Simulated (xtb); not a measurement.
# doublet C4H4OSe+: levels of theory compared

Aim: a comparison of 3 runs (GFN2-xTB, GFN0-xTB, GFN1-xTB) of doublet C4H4OSe+. 

Program for the calculation: xtb 6.7.1.

## Step 1: Starting point

The species is C4H4OSe+ (10 atoms), meant as a doublet with charge +1. SMILES of the parent species: `Oc1ccc[se]1`. The shape is that of a PBE0-D4/def2-TZVP optimisation. This is one conformer, not always the lowest. That shape belongs to the parent species and isn't relaxed for this state.

Bond lengths: O1–C2 1.347 Å, C2–C3 1.356 Å, C3–C4 1.424 Å, C4–C5 1.353 Å, C2–Se6 1.876 Å, C5–Se6 1.862 Å, O1–H7 0.960 Å, C3–H8 1.082 Å, C4–H9 1.083 Å, C5–H10 1.078 Å. Some angles: O1–C2–C3 124.5°, O1–C2–Se6 123.9°, C3–C2–Se6 111.5°, C2–C3–C4 114.2°, C3–C4–C5 116.1°, C4–C5–Se6 111.1°, C2–Se6–C5 87.1°, C2–O1–H7 110.9°, C2–C3–H8 121.8°, C4–C3–H8 124.0°.

## Step 2: Energy and gradient at GFN2-xTB (run 1)

input.xyz

```xyz
10
start
O     -0.99590    -2.08320    -0.58030
C     -0.47660    -0.86210    -0.34720
C      0.27480    -0.53990     0.73460
C      0.71170     0.81480     0.76020
C      0.32340     1.58480    -0.28270
Se    -0.70570     0.60920    -1.48890
H     -1.49810    -2.09200    -1.39830
H      0.51040    -1.26610     1.50150
H      1.31920     1.20860     1.56620
H      0.53680     2.62600    -0.46520
```

Launch:

```sh
$ xtb --json --chrg 1 --uhf 1 --gfn 2 --grad -- input.xyz > input.out 2> xtb.err
```

Standard output:

```text
* xtb version 6.7.1
[...]
          :  # basis functions                  34          :
[...]
          :  # electrons                        31          :
[...]
          :  Hamiltonian                  GFN2-xTB          :
[...]
          :  net charge                          1          :
          :  unpaired electrons                  1          :
[...]
   *** convergence criteria satisfied after 16 iterations ***
[...]
         ::                     SUMMARY                     ::
         :::::::::::::::::::::::::::::::::::::::::::::::::::::
         :: total energy             -17.316877401679 Eh    ::
         :: gradient norm              0.099739834679 Eh/a0 ::
         :: HOMO-LUMO gap              3.773544276794 eV    ::
         ::.................................................::
         :: SCC energy               -17.528518572395 Eh    ::
         :: -> isotropic ES            0.108340368345 Eh    ::
         :: -> anisotropic ES         -0.006080661607 Eh    ::
         :: -> anisotropic XC          0.007078553763 Eh    ::
         :: -> dispersion             -0.006900280982 Eh    ::
         :: repulsion energy           0.211641170716 Eh    ::
         :: add. restraining           0.000000000000 Eh    ::
         :: total charge               1.000000000000 e     ::
         :::::::::::::::::::::::::::::::::::::::::::::::::::::
[...]
        16        1.1175           -0.5960988             -16.2207 (HOMO)
        17                         -0.4574236             -12.4471 (LUMO)
[...]
     #   Z          covCN         q      C6AA      α(0)
     1   8 O        1.665    -0.250    18.159     5.753
     2   6 C        2.848     0.151    24.714     8.148
     3   6 C        3.082    -0.038    28.856     8.806
     4   6 C        3.114     0.011    27.619     8.609
     5   6 C        2.913    -0.029    28.735     8.790
     6  34 Se       2.315     0.375   223.599    26.056
     7   1 H        0.806     0.368     0.548     1.162
     8   1 H        0.925     0.138     1.475     1.899
     9   1 H        0.925     0.134     1.503     1.917
    10   1 H        0.926     0.141     1.456     1.887
[...]
molecular dipole:
                 x           y           z       tot (Debye)
 q only:       -0.620       0.357      -1.209
   full:       -0.610       0.334      -1.179       3.480
molecular quadrupole (traceless):
[...]
          | TOTAL ENERGY              -17.316877401679 Eh   |
          | GRADIENT NORM               0.099739834679 Eh/α |
          | HOMO-LUMO GAP               3.773544276794 eV   |
           -------------------------------------------------
[...]
```

Standard error:

```text
normal termination of xtb
```

Wall time 0.021 s (1 thread of AMD EPYC 9R45 (Zen 5), shared host).

## Step 3: Energy and forces at GFN0-xTB (run 2)

struc.xyz

```xyz
10

O     -0.995900    -2.083200    -0.580300
C     -0.476600    -0.862100    -0.347200
C      0.274800    -0.539900     0.734600
C      0.711700     0.814800     0.760200
C      0.323400     1.584800    -0.282700
Se    -0.705700     0.609200    -1.488900
H     -1.498100    -2.092000    -1.398300
H      0.510400    -1.266100     1.501500
H      1.319200     1.208600     1.566200
H      0.536800     2.626000    -0.465200
```

Launch:

```sh
$ xtb struc.xyz --grad -c 1 --uhf 1 --gfn 0 --json > out.txt
```

Standard output:

```text
* xtb version 6.7.1
[...]
          :  # basis functions                  38          :
[...]
          :  # electrons                        31          :
[...]
 Zeroth order Hamiltonian       ...        0 min,  0.000 sec ( 13.648%)
[...]
         ::                     SUMMARY                     ::
         :::::::::::::::::::::::::::::::::::::::::::::::::::::
         :: total energy             -15.399350104921 Eh    ::
         :: gradient norm              0.115416288458 Eh/a0 ::
         :: HOMO-LUMO gap              3.347298432970 eV    ::
         ::.................................................::
         :: H0 energy                -16.958963273433 Eh    ::
         :: repulsion energy           0.216764074361 Eh    ::
         :: electrostat energy         1.358044101913 Eh    ::
         :: -> Gsolv                   0.000000000000 Eh    ::
         ::    -> Gsasa                0.000000000000 Eh    ::
         ::    -> Gshift               0.000000000000 Eh    ::
         :: dispersion energy         -0.002859380061 Eh    ::
         :: short-range corr.         -0.012335627701 Eh    ::
         :: add. restraining           0.000000000000 Eh    ::
         :: total charge               1.000000000000 e     ::
         :::::::::::::::::::::::::::::::::::::::::::::::::::::
[...]
        16        1.0000           -0.3884550             -10.5704 (HOMO)
        17                         -0.2654441              -7.2231 (LUMO)
[...]
     #   Z          covCN         q      C6AA      α(0)
     1   8 O        1.665    -0.377    20.240     6.086
     2   6 C        2.848     0.299    23.159     7.862
     3   6 C        3.082    -0.073    31.281     9.141
     4   6 C        3.114    -0.023    29.930     8.936
     5   6 C        2.913    -0.020    30.040     8.959
     6  34 Se       2.315     0.095   224.686    26.189
     7   1 H        0.806     0.395     0.494     1.104
     8   1 H        0.925     0.245     0.898     1.482
     9   1 H        0.925     0.223     0.991     1.557
    10   1 H        0.926     0.236     0.934     1.511
[...]
          | TOTAL ENERGY              -15.399350104921 Eh   |
          | GRADIENT NORM               0.115416288458 Eh/α |
          | HOMO-LUMO GAP               3.347298432970 eV   |
           -------------------------------------------------
[...]
```

Standard error:

```text
normal termination of xtb
```

Run time: 0.021 s. Hardware: 1 thread of AMD EPYC 9R45 (Zen 5), shared host.

## Step 4: Energy and gradient at GFN1-xTB (run 3)

geom.xyz

```xyz
10
C4H4OSe
O     -0.99590    -2.08320    -0.58030
C     -0.47660    -0.86210    -0.34720
C      0.27480    -0.53990     0.73460
C      0.71170     0.81480     0.76020
C      0.32340     1.58480    -0.28270
Se    -0.70570     0.60920    -1.48890
H     -1.49810    -2.09200    -1.39830
H      0.51040    -1.26610     1.50150
H      1.31920     1.20860     1.56620
H      0.53680     2.62600    -0.46520
```

Launch:

```sh
$ xtb geom.xyz --gfn 1 --grad --chrg 1 --uhf 1 -P 1 > geom.out
```

Standard output:

```text
* xtb version 6.7.1
[...]
          :  # basis functions                  38          :
[...]
          :  # electrons                        31          :
[...]
          :  Hamiltonian                  GFN1-xTB          :
[...]
          :  net charge                          1          :
          :  unpaired electrons                  1          :
[...]
   *** convergence criteria satisfied after 15 iterations ***
[...]
         ::                     SUMMARY                     ::
         :::::::::::::::::::::::::::::::::::::::::::::::::::::
         :: total energy             -18.113992536973 Eh    ::
         :: gradient norm              0.119888114698 Eh/a0 ::
         :: HOMO-LUMO gap              3.820920186807 eV    ::
         ::.................................................::
         :: SCC energy               -18.317934181013 Eh    ::
         :: -> electrostatic           0.147547044144 Eh    ::
         :: repulsion energy           0.208063995929 Eh    ::
         :: dispersion energy         -0.004122351890 Eh    ::
         :: halogen bond corr.         0.000000000000 Eh    ::
         :: add. restraining           0.000000000000 Eh    ::
         :: total charge               1.000000000000 e     ::
         :::::::::::::::::::::::::::::::::::::::::::::::::::::
[...]
        16        1.0009           -0.6369028             -17.3310 (HOMO)
        17                         -0.4964865             -13.5101 (LUMO)
[...]
     #   Z sym  total        # sym  WBO       # sym  WBO       # sym  WBO
 ---------------------------------------------------------------------------
     1   8 O    2.239 --     2 C    1.262     7 H    0.816
     2   6 C    3.811 --     3 C    1.372     1 O    1.262     6 Se   1.027
     3   6 C    3.954 --     4 C    1.424     2 C    1.372     8 H    0.950
     4   6 C    3.965 --     5 C    1.455     3 C    1.424     9 H    0.954
     5   6 C    3.846 --     4 C    1.455     6 Se   1.222    10 H    0.967
     6  34 Se   2.449 --     5 C    1.222     2 C    1.027
     7   1 H    0.833 --     1 O    0.816
     8   1 H    0.981 --     3 C    0.950
     9   1 H    0.987 --     4 C    0.954
    10   1 H    0.984 --     5 C    0.967
 ---------------------------------------------------------------------------
[...]
          | TOTAL ENERGY              -18.113992536973 Eh   |
          | GRADIENT NORM               0.119888114698 Eh/α |
          | HOMO-LUMO GAP               3.820920186807 eV   |
           -------------------------------------------------
[...]
```

Standard error:

```text
normal termination of xtb
```

Run time: 0.025 s. Hardware: 1 thread of AMD EPYC 9R45 (Zen 5), shared host.

## Step 5: Overview of the runs

```tsv
run	level	energy (Eh)	HOMO energy (eV)	LUMO energy (eV)	dispersion energy (kJ/mol)	wall time
1	GFN2-xTB	-17.316877	-16.22	-12.45	-18.12	0.021 s
2	GFN0-xTB	-15.399350	-10.57	-7.22	-7.51	0.021 s
3	GFN1-xTB	-18.113993	-17.33	-13.51	-10.82	0.025 s
```

## Step 6: Outcome

```
                          quantity          value
               run 3: total energy   -18.11399 Eh
run 3: HOMO energy (partly filled)      -17.33 eV
                run 3: LUMO energy      -13.51 eV
          run 3: dispersion energy  -10.82 kJ/mol
   run 3: largest force on an atom     3.369 eV/Å
```

In words: Force-field and semi-empirical energies have zeros of their own, so their totals don't compare. All runs together took 0.067 s, the longest 0.025 s.
